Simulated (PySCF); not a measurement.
# C8H5F: runs on many settings, part 2 of 2

PySCF 2.14.0. Atoms count from 0. Earlier steps stand in the parts before.

### Step 5. NMR shieldings: WP04/pcSseg-1

The job: settings as JSON, then the geometry in Å.

```
{"job": {"kind": "nmr", "xc": "WP04", "basis": "pcSseg-1", "pop": false}, "charge": 0, "multiplicity": 1}
C     -4.062204    -0.996061    -1.881974
C     -3.065918    -0.637680    -1.312335
C     -1.896441    -0.228987    -0.656517
C     -0.663149    -0.620147    -1.026190
F     -0.496913    -1.446490    -2.085532
C      0.520488    -0.230737    -0.384187
C      1.571650     0.072575     0.133734
C      2.775940     0.444786     0.749173
C      2.841470     1.267176     1.793763
H     -4.933755    -1.303774    -2.377275
H     -1.999688     0.433921     0.190226
H      3.669608     0.013777     0.314643
H      3.783282     1.536297     2.239162
H      1.954951     1.694871     2.231362
```

Level: GIAO WP04/pcSseg-1 NMR shielding, non-relativistic, gas phase.

Log:

```text
coarse grid: 12880 points
cycle   1  E = -416.4200153828  dE =  1.373e+00  |g| = 8.981e-01  |ddm| = 4.177e+00
cycle   2  E = -416.2566455581  dE =  1.634e-01  |g| = 1.322e+00  |ddm| = 1.962e+00
cycle   3  E = -416.5515233513  dE = -2.949e-01  |g| = 3.217e-01  |ddm| = 1.306e+00
cycle   4  E = -416.5735682124  dE = -2.204e-02  |g| = 1.514e-01  |ddm| = 3.292e-01
cycle   5  E = -416.5791688695  dE = -5.601e-03  |g| = 3.716e-02  |ddm| = 1.240e-01
cycle   6  E = -416.5794479849  dE = -2.791e-04  |g| = 1.593e-02  |ddm| = 4.677e-02
cycle   7  E = -416.5795185563  dE = -7.057e-05  |g| = 3.733e-03  |ddm| = 1.834e-02
cycle   8  E = -416.5795219135  dE = -3.357e-06  |g| = 9.999e-04  |ddm| = 3.843e-03
final grid: 128128 points
cycle   9  E = -416.6729680563  dE = -5.025e-05  |g| = 8.150e-03  |ddm| = 1.141e-01
cycle  10  E = -416.6729540282  dE =  1.403e-05  |g| = 1.222e-02  |ddm| = 1.751e-02
cycle  11  E = -416.6729813199  dE = -2.729e-05  |g| = 2.415e-03  |ddm| = 1.120e-02
cycle  12  E = -416.6729825356  dE = -1.216e-06  |g| = 9.673e-04  |ddm| = 2.482e-03
cycle  13  E = -416.6729827418  dE = -2.062e-07  |g| = 2.227e-04  |ddm| = 8.151e-04
cycle  14  E = -416.6729827484  dE = -6.662e-09  |g| = 1.460e-04  |ddm| = 2.568e-04
cycle  15  E = -416.6729827540  dE = -5.519e-09  |g| = 3.807e-05  |ddm| = 1.271e-04
cycle  16  E = -416.6729827543  dE = -2.958e-10  |g| = 1.501e-05  |ddm| = 3.444e-05
converged SCF energy = -416.6729827543

GIAO shielding tensors (ppm)
atom      isotropic    diamagn.    paramagn.     s11        s22        s33       span
  0 C       77.494     257.251    -179.757     23.565     36.353    172.565    149.000
  1 C       99.214     245.720    -146.506     -4.837     11.650    290.828    295.665
  2 C       69.308     262.465    -193.157    -21.822     89.429    140.318    162.141
  3 C       11.027     256.728    -245.702    -86.432     48.178     71.334    157.766
  4 F      262.855     475.495    -212.640    164.966    282.334    341.266    176.300
  5 C       85.243     254.155    -168.911     16.518     19.736    219.476    202.958
  6 C       71.926     256.905    -184.979     -1.391      7.807    209.362    210.753
  7 C       54.198     265.033    -210.835    -54.492     65.460    151.627    206.119
  8 C       38.698     256.542    -217.844    -84.005     45.231    154.867    238.872
  9 H       28.629      34.324      -5.695     25.532     25.704     34.650      9.118
 10 H       26.749      32.119      -5.370     23.211     26.798     30.238      7.027
 11 H       26.044      29.114      -3.070     23.546     26.325     28.260      4.715
 12 H       26.295      26.783      -0.488     23.468     26.089     29.329      5.861
 13 H       26.199      34.289      -8.090     22.588     25.646     30.362      7.773
```

Wall time 31 s (1 thread of Arm Neoverse N1, shared host); peak memory 0.94 GiB.

Shifts follow as δ = σ(reference) − σ, with reference shieldings (ppm) from runs at the same level and on the same kind of geometry: 1H TMS 32.00, 13C TMS 175.1, 19F CFCl3 170.3. The references are single molecules in the gas phase, so shifts against H2O, NH3, PH3, H3PO4 or CFCl3 are not on the usual liquid scales and can be off by tens of ppm.

```
atoms                                  environment  σ (ppm)  δ (ppm)
   C3  fully substituted alkene carbon bonded to F     11.0    164.1
   C8                         terminal =CH2 carbon     38.7    136.4
   C7                                    alkene CH     54.2    120.9
   C2                                    alkene CH     69.3    105.8
   C6                                alkyne carbon     71.9    103.2
   C0                       terminal alkyne carbon     77.5     97.6
   C5                                alkyne carbon     85.2     89.9
   C1                                alkyne carbon     99.2     75.9
  H11                     hydrogen on an alkene CH    26.04     5.95
  H13           hydrogen on a terminal =CH2 carbon    26.20     5.80
  H12           hydrogen on a terminal =CH2 carbon    26.30     5.70
  H10                     hydrogen on an alkene CH    26.75     5.25
   H9         hydrogen on a terminal alkyne carbon    28.63     3.37
   F4                             vinylic fluorine    262.9    -92.6
```

### Step 6. NMR shieldings: PW91/def2-SVPD in chloroform

Settings changed since step 5:

```diff
@@ -1,2 +1,2 @@
-{"job": {"kind": "nmr", "xc": "WP04", "basis": "pcSseg-1", "pop": false}, "charge": 0, "multiplicity": 1}
+{"job": {"kind": "nmr", "xc": "PW91", "basis": "def2-SVPD", "solvent": "chloroform", "pop": true}, "charge": 0, "multiplicity": 1}
 C     -4.062204    -0.996061    -1.881974
```

With the program's defaults for keys left out, this is: GIAO PW91/def2-SVPD NMR shielding, non-relativistic, IEF-PCM chloroform.

Log:

```text
coarse grid: 12880 points
cycle   1  E = -406.9028600329  dE =  1.201e+00  |g| = 6.543e-01  |ddm| = 2.157e+01
cycle   2  E = -406.7405257304  dE =  1.623e-01  |g| = 1.048e+00  |ddm| = 7.120e+00
cycle   3  E = -406.9783061464  dE = -2.378e-01  |g| = 3.261e-01  |ddm| = 3.002e+00
cycle   4  E = -407.0064391537  dE = -2.813e-02  |g| = 1.191e-01  |ddm| = 1.053e+00
cycle   5  E = -407.0094342896  dE = -2.995e-03  |g| = 4.954e-02  |ddm| = 2.700e-01
cycle   6  E = -407.0100272439  dE = -5.930e-04  |g| = 1.896e-02  |ddm| = 1.220e-01
cycle   7  E = -407.0101262116  dE = -9.897e-05  |g| = 5.072e-03  |ddm| = 4.058e-02
cycle   8  E = -407.0101318818  dE = -5.670e-06  |g| = 1.642e-03  |ddm| = 1.285e-02
final grid: 128128 points
cycle   9  E = -407.0984637002  dE = -4.062e-05  |g| = 1.035e-02  |ddm| = 4.205e-01
cycle  10  E = -407.0984173771  dE =  4.632e-05  |g| = 1.910e-02  |ddm| = 5.055e-02
cycle  11  E = -407.0984853361  dE = -6.796e-05  |g| = 2.744e-03  |ddm| = 2.731e-02
cycle  12  E = -407.0984869717  dE = -1.636e-06  |g| = 9.076e-04  |ddm| = 7.977e-03
cycle  13  E = -407.0984871595  dE = -1.879e-07  |g| = 3.047e-04  |ddm| = 2.067e-03
cycle  14  E = -407.0984871804  dE = -2.086e-08  |g| = 1.291e-04  |ddm| = 6.901e-04
cycle  15  E = -407.0984871851  dE = -4.725e-09  |g| = 3.696e-05  |ddm| = 2.933e-04
cycle  16  E = -407.0984871855  dE = -3.610e-10  |g| = 9.428e-06  |ddm| = 9.378e-05
converged SCF energy = -407.0984871855

GIAO shielding tensors (ppm)
atom      isotropic    diamagn.    paramagn.     s11        s22        s33       span
  0 C       99.524     264.291    -164.767     55.157     67.994    175.420    120.263
  1 C      115.585     135.010     -19.426     23.887     40.169    282.697    258.810
  2 C       94.459     293.923    -199.464     16.041    111.274    156.063    140.022
  3 C       39.348     275.158    -235.810    -43.810     70.031     91.823    135.633
  4 F      266.860     447.303    -180.443    181.901    260.880    357.799    175.897
  5 C      104.440     199.296     -94.856     45.793     49.098    218.430    172.637
  6 C       89.651     204.411    -114.760     24.804     35.653    208.496    183.692
  7 C       77.470     274.789    -197.319    -16.545     80.096    168.860    185.405
  8 C       62.408     275.499    -213.091    -45.598     57.980    174.842    220.440
  9 H       28.059      45.687     -17.629     24.987     25.315     33.874      8.887
 10 H       25.855      38.988     -13.133     22.414     25.607     29.545      7.131
 11 H       25.217      31.885      -6.668     23.045     25.128     27.480      4.435
 12 H       25.572      28.776      -3.203     22.696     25.687     28.333      5.637
 13 H       25.465      38.508     -13.044     21.649     25.645     29.099      7.450
```

It took 44 s on 1 thread of Arm Neoverse N1, shared host; peak memory 0.87 GiB.

In short: σ C3 39.3, C8 62.4, C7 77.5, C6 89.7, H11 25.22, H13 25.46 ppm.

### Step 7. Run by run: NMR shifts

Isotropic shieldings (ppm) of some atoms, chosen among heavy atoms and hydrogens apart, with basis size and wall time:

```
                         run    C3    C8    C7    C2    C0    H11    H10  functions  time
               WP04/pcSseg-1  11.0  38.7  54.2  69.3  77.5  26.04  26.75        178  31 s
PW91/def2-SVPD in chloroform  39.3  62.4  77.5  94.5  99.5  25.22  25.86        223  44 s
```

### Step 8. What came out

What follows sums up all 2 parts.

```
                                quantity                                                    value
      lowest singlet (CAM-B3LYP/IGLO-II)                              4.33 eV (286 nm), f = 0.863
                          lowest triplet                                                  2.45 eV
  13C shifts against TMS (WP04/pcSseg-1)  164.1, 136.4, 120.9, 105.8, 103.2, 97.6, 89.9, 75.9 ppm
   1H shifts against TMS (WP04/pcSseg-1)                         5.95, 5.80, 5.70, 5.25, 3.37 ppm
19F shifts against CFCl3 (WP04/pcSseg-1)                                                -92.6 ppm
            range of the shielding of C3                                         11.0 to 39.3 ppm
           property runs in this session          5, of which 0 failed and 2 gave unsound results
```

What this shows: Single values in the summary come from the first sound run of each kind (CAM-B3LYP/IGLO-II; WP04/pcSseg-1), which need not be the best level. The first singlet state (HOMO→LUMO 0.93) lies at 4.33 eV and is bright. The lowest triplet lies 1.88 eV below the lowest singlet (triplets in Tamm-Dancoff, singlets in full TDDFT). At WP04/pcSseg-1: The largest span, 296 ppm, is at C1, where the paramagnetic term is -147 ppm. Across the 2 runs the shielding of C3 moves most, between 11.0 (WP04/pcSseg-1) and 39.3 ppm (PW91/def2-SVPD in chloroform).
